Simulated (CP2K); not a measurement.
# BGeSiH4F (SMILES F[SiH]1[BH][GeH2]1): PM3

What is the vertical singlet–triplet gap of BGeSiH4F at PM3? 

The results are computed with CP2K 2026.2.

1 further run of the same task is left out (set aside as unsound or not needed).

## Step 1: The molecule

The species is BGeSiH4F (8 atoms), meant as a singlet with charge 0. SMILES: `F[SiH]1[BH][GeH2]1`. The coordinates come from a PBE0-D4/def2-TZVP relaxation.

Bond lengths: F1–Si2 1.593 Å, Si2–B3 1.853 Å, B3–Ge4 1.921 Å, Si2–H5 1.480 Å, B3–H6 1.187 Å, Ge4–H7 1.537 Å, Ge4–H8 1.538 Å. Angles: F1–Si2–B3 128.9°, Si2–B3–Ge4 100.3°, F1–Si2–H5 105.5°, B3–Si2–H5 125.6°, Si2–B3–H6 133.1°, Ge4–B3–H6 126.6°, B3–Ge4–H7 123.7°, B3–Ge4–H8 127.8°, H7–Ge4–H8 108.5°. A long bond or contact: Si2–Ge4 2.898 Å.

## Step 2: The energy at PM3

gas.inp reads:

```
&FORCE_EVAL
 METHOD Quickstep
 &DFT
  # Quickstep
  &QS
   METHOD PM3
   EPS_DEFAULT 1.0E-10
   &SE
    &COULOMB
     CUTOFF [angstrom] 50
     RC_RANGE [angstrom] 0
    &END COULOMB
    &EXCHANGE
     CUTOFF [angstrom] 50
     RC_RANGE [angstrom] 0
    &END EXCHANGE
   &END SE
  &END QS
  &POISSON
   PERIODIC NONE
   POISSON_SOLVER ANALYTIC
  &END POISSON
  &SCF
   SCF_GUESS ATOMIC
   EPS_SCF 1.0E-06
   MAX_SCF 80
   ADDED_MOS 8
   &DIAGONALIZATION
    ALGORITHM STANDARD
   &END DIAGONALIZATION
   &MIXING
    METHOD DIRECT_P_MIXING
    ALPHA 0.4
   &END MIXING
  &END SCF
  # extra output
  &PRINT
   &MOMENTS
    PERIODIC F
    REFERENCE COM
    MAX_MOMENT 1
   &END MOMENTS
   &MO ON
    ENERGIES T
    OCCUPATION_NUMBERS T
    NDIGITS 6
    &EACH
     QS_SCF 0
    &END EACH
    ADD_LAST NUMERIC
   &END MO
   &HIRSHFELD OFF
   &END HIRSHFELD
  &END PRINT
 &END DFT
 &SUBSYS
  # box in angstrom
  &CELL
   ABC 17.5 13.8 15.6
   PERIODIC NONE
  &END CELL
  &COORD
   F      6.013750     6.706200     8.852500
   Si     7.561750     6.651100     8.479500
   B      8.415850     7.272900     6.956700
   Ge    10.232950     6.800900     7.365400
   H      8.219950     5.982700     9.624500
   H      8.029850     7.817300     5.975500
   H     10.659350     6.094300     8.662400
   H     11.486250     7.043000     6.506800
  &END COORD
 &END SUBSYS
&END FORCE_EVAL

&GLOBAL
 PROJECT_NAME gas
 RUN_TYPE ENERGY
 PRINT_LEVEL MEDIUM
&END GLOBAL
```

Started as:

```
OMP_NUM_THREADS=1 cp2k.psmp -i gas.inp -o gas.out
```

The log of the run, shortened:

```text
CP2K| version string:                                       CP2K version 2026.2
[...]
 GLOBAL| Method name                                                        CP2K
[...]
 GLOBAL| Run type                                                         ENERGY
[...]
                             - Atoms:                                          8
[...]
                             - Spherical basis functions:                     20
[...]
 Number of electrons:                                                         22
[...]
     1 P_Mix/Diag. 0.40E+00    0.0     0.68077224       -23.0181571699 -2.30E+01
[...]
    26 DIIS/Diag.  0.13E-06    0.0     0.00000078       -26.3850307138 -2.22E-12
  *** SCF run converged in    26 steps ***
  Core-core repulsion energy [eV]:                            854.12086194671815
  Core Hamiltonian energy [eV]:                             -1173.06065717160573
  Two-electron integral energy [eV]:                         -798.06680719243786
  Electronic energy [eV]:                                   -1572.09406076782466
  Total energy [eV]:                                         -717.97319882110639
  Atomic reference energy [eV]:                               718.04650437156545
  Heat of formation [kcal/mol]:                                 1.69046628664025
[...]
 SE_DIPOLE| Moment [Debye]          5.16591359       0.33638017      -2.25511606
 SE_DIPOLE| Derivative [a.u.]       0.00000000       0.00000000       0.00000000
 ENERGY| Total FORCE_EVAL ( QS ) energy [hartree]            -26.385030713831863
[...]
```

Wall time 1.4 s (1 thread of Intel Xeon Platinum 8259CL at 2.50GHz (Skylake/Cascade Lake), shared host); peak memory 0.19 GiB.

## Step 3: The triplet, same level

job.inp reads:

```
&FORCE_EVAL
    METHOD Quickstep
    &DFT
        MULTIPLICITY 3
        LSD T
        &QS
            METHOD PM3
            EPS_DEFAULT 1.0E-10
            &SE
                &COULOMB
                    CUTOFF [angstrom] 50
                    RC_RANGE [angstrom] 0
                &END COULOMB
                &EXCHANGE
                    CUTOFF [angstrom] 50
                    RC_RANGE [angstrom] 0
                &END EXCHANGE
            &END SE
        &END QS
        &POISSON
            PERIODIC NONE
            POISSON_SOLVER ANALYTIC
        &END POISSON
        &SCF
            SCF_GUESS ATOMIC
            EPS_SCF 1.0E-06
            MAX_SCF 80
            ADDED_MOS 8
            &DIAGONALIZATION
                ALGORITHM STANDARD
            &END DIAGONALIZATION
            &MIXING
                METHOD DIRECT_P_MIXING
                ALPHA 0.4
            &END MIXING
        &END SCF
        &PRINT
            &MOMENTS
                PERIODIC F
                REFERENCE COM
                MAX_MOMENT 1
            &END MOMENTS
            &MO ON
                ENERGIES T
                OCCUPATION_NUMBERS T
                NDIGITS 6
                &EACH
                    QS_SCF 0
                &END EACH
                ADD_LAST NUMERIC
            &END MO
            &HIRSHFELD OFF
            &END HIRSHFELD
        &END PRINT
    &END DFT
    ! atoms, cell and kinds
    &SUBSYS
        ! box in angstrom
        &CELL
            ABC 17.5 13.8 15.6
            PERIODIC NONE
        &END CELL
        &COORD
            F      6.013750     6.706200     8.852500
            Si     7.561750     6.651100     8.479500
            B      8.415850     7.272900     6.956700
            Ge    10.232950     6.800900     7.365400
            H      8.219950     5.982700     9.624500
            H      8.029850     7.817300     5.975500
            H     10.659350     6.094300     8.662400
            H     11.486250     7.043000     6.506800
        &END COORD
    &END SUBSYS
&END FORCE_EVAL

&GLOBAL
    PROJECT job
    RUN_TYPE ENERGY
    PRINT_LEVEL MEDIUM
&END GLOBAL
```

Started as:

```
OMP_NUM_THREADS=1 cp2k.psmp -i job.inp -o job.out
```

The log of the run, shortened:

```text
CP2K| version string:                                       CP2K version 2026.2
[...]
 GLOBAL| Method name                                                        CP2K
[...]
 GLOBAL| Run type                                                         ENERGY
[...]
                             - Atoms:                                          8
[...]
                             - Spherical basis functions:                     20
[...]
 Number of electrons:                                                         12
[...]
     1 P_Mix/Diag. 0.40E+00    0.0     0.40666049       -23.0181571699 -2.30E+01
[...]
    29 DIIS/Diag.  0.38E-06    0.0     0.00000076       -26.3828762845  1.89E-12
  *** SCF run converged in    29 steps ***
  Core-core repulsion energy [eV]:                            854.12086194671815
  Core Hamiltonian energy [eV]:                             -1170.75354760574305
  Two-electron integral energy [eV]:                         -802.56377631645717
  Electronic energy [eV]:                                   -1572.03543576397169
  Total energy [eV]:                                         -717.91457381725354
  Atomic reference energy [eV]:                               718.04650437156545
  Heat of formation [kcal/mol]:                                 3.04239109924660
[...]
 SE_DIPOLE| Moment [Debye]         -1.14194176      -0.14481848       0.65887601
 SE_DIPOLE| Derivative [a.u.]       0.00000000       0.00000000       0.00000000
 ENERGY| Total FORCE_EVAL ( QS ) energy [hartree]            -26.382876284488546
[...]
```

Run time: 1.2 s. Hardware: 1 thread of Intel Xeon Platinum 8259CL at 2.50GHz (Skylake/Cascade Lake), shared host; peak memory 0.19 GiB.

## Step 4: Summary of results

Level: PM3.

| quantity | value |
| --- | --- |
| singlet: total energy | -26.38503 Eh |
| singlet: dipole moment | 5.65 D |
| singlet: HOMO energy | -8.20 eV |
| singlet: LUMO energy | -3.13 eV |
| singlet: HOMO–LUMO gap | 5.06 eV |
| singlet: heat of formation | 1.7 kcal/mol |
| triplet: total energy | -26.38288 Eh |
| triplet: dipole moment | 1.33 D |
| triplet: HOMO energy (highest over α and β) | -7.59 eV |
| triplet: LUMO energy (lowest over α and β) | -2.74 eV |
| triplet: heat of formation | 3.0 kcal/mol |
| vertical energy of the triplet above the singlet | 0.059 eV |

**Reading.** At this shape the triplet lies 0.06 eV (5.7 kJ/mol) above the singlet.
